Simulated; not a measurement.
**GeBr: a closer look at a trial structure**

Aim: for this structure of GeBr, see whether it has a gap, which orbitals make up the states near it and how charge is shared.

Computed with an electronic-structure code (DFT PBE, scalar-relativistic, plane waves, PAW, unless a step's input says otherwise).

1 further run of the same task is left out (set aside as unsound or not needed).

### Step 1. Starting point

It takes space group P4/mmm (No. 123, tetragonal). The conventional cell has a = 3.402 Å, b = 3.402 Å, c = 5.217 Å, α = 90.00°, β = 90.00°, γ = 90.00°. Ge (site symmetry 4/mmm) has 2 Br at 2.61 Å as nearest neighbours. Br (site symmetry 4/mmm) is surrounded by 2 Ge at 2.61 Å.

Coordinates:

```cif
data_structure
_symmetry_space_group_name_H-M 'P 1'
_symmetry_Int_Tables_number 1
_cell_length_a 3.4020
_cell_length_b 3.4020
_cell_length_c 5.2166
_cell_angle_alpha 90.000
_cell_angle_beta 90.000
_cell_angle_gamma 90.000
_cell_volume 60.37
loop_
_atom_site_label
_atom_site_type_symbol
_atom_site_fract_x
_atom_site_fract_y
_atom_site_fract_z
_atom_site_occupancy
Ge1 Ge 0.00000 0.00000 0.50000 1
Br1 Br 0.00000 0.00000 0.00000 1
```

The cell was relaxed beforehand at this level, from a generated guess; it needn't be the stable form of this composition. At a tolerance of 0.05 Å it has space group P4/mmm (No. 123); it has 30.19 Å³/atom, an uncorrected energy of +0.21 eV/atom over the elements.

### Step 2. Static run: bands, density of states and charges

input.yaml reads:

```yaml
crystal:
  lattice:
    - [3.4019518896, 0.0, 0.0]
    - [0.0, 3.4019518896, 0.0]
    - [0.0, 0.0, 5.2166279589]
  atoms:
    - { symbol: Ge, position: [0.0, 0.0, 0.5] }
    - { symbol: Br, position: [0.0, 0.0, 0.0] }
basis:
  ecutwfc: 420
kpoints:
  mp_grid: { grid: [16, 16, 12] }
  band_path:
    path:
      - [[0.0, 0.0, 0.0], [0.0, 0.5, 0.0], [0.5, 0.5, 0.0], [0.0, 0.0, 0.0], [0.0, 0.0, 0.5], [0.0, 0.5, 0.5], [0.5, 0.5, 0.5], [0.0, 0.0, 0.5]]
      - [[0.0, 0.5, 0.0], [0.0, 0.5, 0.5]]
      - [[0.5, 0.5, 0.0], [0.5, 0.5, 0.5]]
    npoints: 14
hamiltonian:
  xc: pbe
scf:
  occupations: { method: gaussian, width: 0.1 }
  n_extra_bands: 6
output:
  forces: true
  stress: true
  eigenvalues: true
  populations: true
  dos: { projected: true, de: 0.02, nscf_kmesh: { grid: [20, 20, 15] } }
  bader: true
  write_density: true
  write_potential: true
  elf: true
  volumetric_format: npy
```

On the command line:

```
$ dft run input.yaml --threads 1 --pin off --max-ram 2560MiB --backend cpu --events-out ev --progress --plain --runs-dir out
```

Standard output:

```text
Warning: RAYON_NUM_THREADS=1 ignored (pool sized by the plan → 1); use --threads N
scf.n_extra_bands = 6 over 11 filled bands (N_el = 21.0): the run solves 17 bands
Engine: dft, x86_64-unknown-linux-gnu
Pseudopotentials: kind: paw
Pseudopotential: Ge, paw, valence charge 14, recommended cutoff 420 eV (normal), Ge.paw
Pseudopotential: Br, paw, valence charge 7, recommended cutoff 420 eV (normal), Br.paw
Functional definition: PBE
  parameter kappa = 0.804
  parameter beta = 0.06672455060314922
  exchange = pbe_x(kappa = kappa, mu = beta*pi^2/3)
  correlation = pbe_c(beta = beta)
Crystal: 2 atoms, lattice volume = 60.373 Å³
Basis set: ecut = 420 eV, 1197 PW (Γ), exchange–correlation on 48×48×72 points (8 copies of the dense FFT grid, shifted against one another)
Bands: 17, of which v1, the nominal top of the filled ones, is band 11 counted from 1 (10 counted from 0)
Symmetry: 16 space group operations
Space group: P4/mmm (ITA 123), of the structure as read, at distance tolerance 3.9e-5 Å
k-points: 315 of 3072
Non-local potential: Ge, projectors of the file, l = 0: 2, l = 1: 2, l = 2: 3, l = 3: 1
Non-local potential: Br, projectors of the file, l = 0: 2, l = 1: 2, l = 2: 2
PAW form: soft (Blöchl's): semilocal exchange-correlation on the pseudo side does not see the compensation charge
PAW one-centre angular grid: Ge, 590 points (default); XC on 64 Gauss nodes
PAW one-centre angular grid: Br, 110 points (default); XC on 64 Gauss nodes
Initial density: superposition of atomic densities (neutral atoms: chi_scale 0, normalization atom), corrected by the library's trained network
Initial wavefunctions: pseudopotential atomic-orbital guess
Functional: x = pbe(κ = 0.804, μ = 0.2195149727645171), c = pbe(β = 0.06672455060314922)
SCF iter   1: F=—  HF=-7077.762426 eV  |F-HF|=—  |Δ(HF+E_count)|=         —  Δρ=3.69e-3  dr2=2.83e-2  ethr=1.77e-3  ⟨swp⟩=6.4  Hψ=29293  notcnv=0  defer=52
preconditioner: auto → LDOS  [metal: Δε(μ)=0.016 eV  Ē_g=12.190 eV  σ=0.100 eV  W_gap=0.09  n_scr=14 (ndim 8)  ℏωp=15.9 eV  f_vac=0.041  D(μ)=0.86/eV (n_scr^D=2)  β→1.0]
SCF iter   2: F=—  HF=-7077.754730 eV  |F-HF|=—  |Δ(HF+E_count)|=   7.70e-3  Δρ=2.09e-3  dr2=3.50e-3  ethr=1.35e-4  ⟨swp⟩=2.6  Hψ=10175  notcnv=0  defer=222
SCF iter   3: F=—  HF=-7077.753664 eV  |F-HF|=—  |Δ(HF+E_count)|=   1.07e-3  Δρ=5.30e-4  dr2=2.37e-4  ethr=1.67e-5  ⟨swp⟩=2.0  Hψ=8046  notcnv=0  defer=223
SCF iter   4: F=—  HF=-7077.753606 eV  |F-HF|=—  |Δ(HF+E_count)|=   5.84e-5  Δρ=2.39e-4  dr2=4.02e-5  ethr=1.13e-6  ⟨swp⟩=2.0  Hψ=7715  notcnv=0  defer=223
SCF iter   5: F=—  HF=-7077.753596 eV  |F-HF|=—  |Δ(HF+E_count)|=   9.12e-6  Δρ=6.74e-5  dr2=2.32e-6  ethr=1.92e-7  ⟨swp⟩=2.0  Hψ=7761  notcnv=0  defer=223
SCF iter   6: F=—  HF=-7077.753600 eV  |F-HF|=—  |Δ(HF+E_count)|=   3.57e-6  Δρ=2.01e-5  dr2=2.41e-7  ethr=1.11e-8  ⟨swp⟩=3.0  Hψ=8785  notcnv=0  defer=222
SCF iter   7: F=-7077.753600 eV  HF=-7077.753600 eV  |F-HF|=4.62e-9  |Δ(HF+E_count)|=   5.66e-8  Δρ=5.76e-6  dr2=1.63e-8  ethr=4.76e-10  ⟨swp⟩=13.9  Hψ=40263  notcnv=0
SCF 1 converged in 7 iterations: F = -7077.753600 eV  dr2 = 1.63e-8
NSCF: frozen V_eff on 129 k-points
NSCF: frozen V_eff on 528 k-points
SCF converged after 7 iterations
Free energy (F): -7077.753600 eV
Harris-Foulkes:  -7077.753600 eV  (|F-HF|=4.62e-9)
Internal energy: -7077.749241 eV  (E = F + TS)
E sigma→0 (E₀):  -7077.751421 eV
Entropy (-TS):   -0.004359 eV (-2.179 meV/atom)
Fermi energy:    4.144222 eV
--- Per-component energies (eV) ---
  E_band       = -219.591764
  E_kinetic    = 240.825081
  E_local      = -2956.472494  (includes V_loc(G=0)·N_el)
  E_nonlocal   = 484.112018
  E_hartree    = 1246.093989
  E_xc         = -337.852718
  E_vxc        = -165.004135  (∫ρ·V_xc dr)
  E_paw        = -4261.562448  (= ΣΔE_a)
  E_vpaw       = -315.240983  (= ΣTr[D̂ρ^β])
  E_aug_tail   = 0.000241  (compensation charges beyond the density's cutoff)
  E_ewald      = -1492.892910
  E_smearing   = -0.004359  (= −TS)
  E_closure    = 0.000000  (closes the sum)
  Σ components = -7077.753600   (vs F -7077.753600, Δ=0.00e0)
--- Forces (eV/Å), atoms counted from 1 ---
  atom   1  Ge    -0.00000000    -0.00000000     0.00000000
  atom   2  Br    -0.00000000    -0.00000000     0.00000000
  max |Σ_I F_I| component: 1.42e-30 eV/Å
--- Stress (GPa, compression-positive) ---
        0.027369       0.000000       0.000000
        0.000000       0.027369       0.000000
        0.000000       0.000000      -0.047391
  P = ⅓ Tr σ = 0.0024 GPa (0.024 kbar)
--- Band table (eV; the first three rows and the last of 315) ---
  k-point 0: bands = ["-20.6402", "-20.6127", "-20.6060", "-20.6060", "-20.5864", "-10.8241", "-3.7112", "-1.1176", "3.3628", "3.3628", "8.4948", "8.4948", "9.8567", "10.5030", "11.6150", "14.7080", "15.5192"]
  k-point 1: bands = ["-20.6400", "-20.6127", "-20.6060", "-20.6060", "-20.5864", "-10.8167", "-3.8782", "-0.8562", "3.3741", "3.3741", "8.4401", "8.4401", "9.8906", "10.1208", "11.6503", "14.5747", "15.3585"]
  k-point 2: bands = ["-20.6395", "-20.6127", "-20.6060", "-20.6060", "-20.5864", "-10.7961", "-4.2392", "-0.2126", "3.4054", "3.4054", "8.2955", "8.2955", "9.2045", "9.9915", "11.7558", "13.9646", "14.9033"]
  k-point 314: bands = ["-20.6243", "-20.6127", "-20.6127", "-20.6007", "-20.5753", "-9.8509", "-3.0537", "1.1414", "1.1414", "3.4665", "3.4665", "4.3681", "7.1361", "9.2999", "10.1930", "15.0235", "15.0235"]
--- Löwdin populations: 2 sites ---
  site symbol       q [e]
     0     Ge     13.8423
     1     Br      7.1001
  spilling = 0.002744 (of n_electrons = 21.000000)
--- Bader charges: 2 sites ---
  site symbol  charge [e]  shift [e]
     0     Ge      0.4669     0.0006
     1     Br     -0.4669     0.0006
  estimated error of the sums over rays = 1.3e-4 e
```

It took 89 s on 1 thread of Intel Xeon at 2.50GHz (Skylake/Cascade Lake), shared host; peak memory 0.64 GiB.

Per atom:

| atom | Löwdin electrons | Bader charge (e) | Bader volume (Å³) |
| --- | --- | --- | --- |
| Ge1 | 13.84 | +0.47 | 28.4 |
| Br2 | 7.10 | -0.47 | 32.0 |

From bands.tsv, the levels nearest the Fermi level at the path's corners, in eV from the Fermi level:

```
point  band 7  band 8  band 9  band 10  band 11  band 12  band 13  band 14
    Γ   -7.86   -5.26   -0.78    -0.78     4.35     4.35     5.71     6.36
    X   -6.62   -4.65   -4.22    -0.60    -0.38     5.14     5.20     7.33
    M   -5.40   -4.12   -3.42    -3.42     0.45     0.45     4.22     6.76
    Γ   -7.86   -5.26   -0.78    -0.78     4.35     4.35     5.71     6.36
    Z   -9.33   -1.15   -0.60    -0.60     1.11     3.61     3.61     6.56
    R   -8.22   -3.66   -1.97    -0.47    -0.23     2.13     4.53     8.75
    A   -7.20   -3.00   -3.00    -0.68    -0.68     0.22     2.99     5.16
    Z   -9.33   -1.15   -0.60    -0.60     1.11     3.61     3.61     6.56
    X   -6.62   -4.65   -4.22    -0.60    -0.38     5.14     5.20     7.33
    R   -8.22   -3.66   -1.97    -0.47    -0.23     2.13     4.53     8.75
    M   -5.40   -4.12   -3.42    -3.42     0.45     0.45     4.22     6.76
    A   -7.20   -3.00   -3.00    -0.68    -0.68     0.22     2.99     5.16
```

Counts of states by energy window (eV from the Fermi level), total and by projection:

```csv
from,to,total,Ge 4s,Ge 4p,Br 4p
-8,-7,0.90,0.66,0.06,0.15
-7,-6,0.38,0.29,0.03,0.04
-6,-5,0.07,0.03,0.01,0.02
-5,-4,0.56,0.02,0.18,0.35
-4,-3,1.57,0.06,0.29,1.19
-3,-2,1.34,0.07,0.17,1.07
-2,-1,1.61,0.08,0.38,1.13
-1,0,1.87,0.07,0.66,1.12
0,1,0.80,0.05,0.62,0.12
1,2,0.69,0.03,0.56,0.06
2,3,0.87,0.03,0.71,0.07
3,4,0.94,0.02,0.77,0.09
4,5,0.81,0.01,0.60,0.09
5,6,0.79,0.01,0.25,0.11
```

A further 13 or so states lie below the table's range.

Density in a lattice plane of the grid's cell (edges 3.40 and 5.22 Å, at 0.000 of the third edge), which holds Ge and Br.

Ten even steps from ' ' (0.04 e/Å³) to '@' (50.56 e/Å³):
```
                                
                                
                                
                                
                                
                                
                                
                                
++--..                      ..--
@@**..                      ..**
++--..                      ..--
                                
                                
                                
                                
                                
                                
                                
                                
                                
```
Columns run along the first of these edges and rows up along the second, over one cell in 16 and 20 even steps from the bottom left corner. Atoms in the plane (fractional): Ge at (0.00, 0.50), Br at (0.00, 0.00).

ELF in the same plane.

Values, 12 rows by 8 columns:
```
0.17 0.63 0.86 0.52 0.06 0.52 0.86 0.63
0.79 0.79 0.67 0.28 0.04 0.28 0.67 0.79
0.48 0.42 0.28 0.11 0.04 0.11 0.28 0.42
0.39 0.36 0.36 0.22 0.11 0.22 0.36 0.36
0.13 0.26 0.45 0.49 0.30 0.49 0.45 0.26
0.26 0.10 0.45 0.56 0.38 0.56 0.45 0.10
0.13 0.26 0.45 0.49 0.30 0.49 0.45 0.26
0.39 0.36 0.36 0.22 0.11 0.22 0.36 0.36
0.48 0.42 0.28 0.11 0.04 0.11 0.28 0.42
0.79 0.79 0.67 0.28 0.04 0.28 0.67 0.79
0.17 0.63 0.86 0.52 0.06 0.52 0.86 0.63
0.00 0.25 0.89 0.60 0.07 0.60 0.89 0.25
```
Columns run along the first of these edges and rows up along the second, over one cell in 8 and 12 even steps from the bottom left corner. Atoms in the plane (fractional): Ge at (0.00, 0.50), Br at (0.00, 0.00).

Both are smooth fields of the valence electrons: close to the nuclei they are not physical.

Outside the cores ELF peaks at 0.90 beside Br, off the lines to its neighbours, 0.8 Å from Br; 0.58 beside Ge, off the lines to its neighbours, 1.3 Å from Ge.

### Step 3. Changed: symmetry.detect false

input.yaml reads:

```yaml
crystal:
  lattice:
    - [3.4019518896, 0.0, 0.0]
    - [0.0, 3.4019518896, 0.0]
    - [0.0, 0.0, 5.2166279589]
  atoms:
    - { symbol: Ge, position: [0.0, 0.0, 0.5] }
    - { symbol: Br, position: [0.0, 0.0, 0.0] }
  symmetry: { detect: false }
basis:
  ecutwfc: 420
kpoints:
  mp_grid: { grid: [16, 16, 12] }
hamiltonian:
  xc: pbe
scf:
  occupations: { method: gaussian, width: 0.1 }
output:
  forces: true
  eigenvalues: true
  stress: true
```

On the command line:

```
$ dft run input.yaml --threads 1 --pin off --max-ram 2560MiB --backend cpu --events-out ev --progress --plain --runs-dir out
```

Standard output (excerpt; [...] marks lines left out):

```text
Warning: RAYON_NUM_THREADS=1 ignored (pool sized by the plan → 1); use --threads N
[...]
Pseudopotentials: kind: paw
Pseudopotential: Ge, paw, valence charge 14, recommended cutoff 420 eV (normal), Ge.paw
Pseudopotential: Br, paw, valence charge 7, recommended cutoff 420 eV (normal), Br.paw
Functional definition: PBE
[...]
Crystal: 2 atoms, lattice volume = 60.373 Å³
Basis set: ecut = 420 eV, 1197 PW (Γ), exchange–correlation on 48×48×72 points (8 copies of the dense FFT grid, shifted against one another)
Bands: 15, of which v1, the nominal top of the filled ones, is band 11 counted from 1 (10 counted from 0)
Symmetry: 1 space group operations
k-points: 1540 of 3072 (time reversal used)
[...]
SCF iter   1: F=—  HF=-7077.762587 eV  |F-HF|=—  |Δ(HF+E_count)|=         —  Δρ=3.68e-3  dr2=2.82e-2  ethr=1.77e-3  ⟨swp⟩=6.4  Hψ=127394  notcnv=0
[...]
SCF iter   7: F=-7077.753600 eV  HF=-7077.753600 eV  |F-HF|=4.45e-9  |Δ(HF+E_count)|=   5.78e-8  Δρ=5.74e-6  dr2=1.65e-8  ethr=4.76e-10  ⟨swp⟩=7.4  Hψ=107023  notcnv=0
[...]
SCF converged after 7 iterations
Free energy (F): -7077.753600 eV
[...]
E sigma→0 (E₀):  -7077.751421 eV
Entropy (-TS):   -0.004359 eV (-2.179 meV/atom)
Fermi energy:    4.144219 eV
[...]
--- Forces (eV/Å), atoms counted from 1 ---
  atom   1  Ge    -0.00000000    -0.00000001    -0.00000001
  atom   2  Br    -0.00000002     0.00000002     0.00000001
[...]
--- Stress (GPa, compression-positive) ---
        0.027373       0.000000      -0.000000
        0.000000       0.027372       0.000000
       -0.000000       0.000000      -0.047407
  P = ⅓ Tr σ = 0.0024 GPa (0.024 kbar)
--- Band table (eV; the first three rows and the last of 1540) ---
  k-point 0: bands = ["-20.6403", "-20.6127", "-20.6060", "-20.6060", "-20.5864", "-10.8241", "-3.7112", "-1.1176", "3.3628", "3.3628", "8.4948", "8.4948", "9.8567", "10.5030", "11.6150"]
[...]
```

Wall time 3.5 min (1 thread of Intel Xeon at 2.50GHz (Skylake/Cascade Lake), shared host); peak memory 1.6 GiB.

| run | ending | energy change | pressure (GPa) | gap (eV) | force (eV/Å) | cycles | time |
| --- | --- | --- | --- | --- | --- | --- | --- |
| step 2 | converged | 0 | 0.0 | 0.00 | 0.00 | 7 | 89 s |
| variant | converged | 0.0 meV/atom | 0.0 | 0.00 | 0.00 | 7 | 3.5 min |

Energy and cycle count are those of the reference, so the change (use of symmetry) left the result and the number of cycles as they were.

### Step 4. Outcome

| quantity | value |
| --- | --- |
| gap | none (metal) |
| states at the Fermi level | 0.89 per eV per cell |
| Bader charges | Ge +0.47, Br -0.47 e |

In words: It comes out metallic. Of the projected weight within 0.25 eV of the Fermi level, the largest part is Ge 4p (75 %). Bader charges reach 0.5 e, so charge transfer in this metal is moderate. The final runs have no spin polarisation, so no magnetic state was tried and one may lie lower.
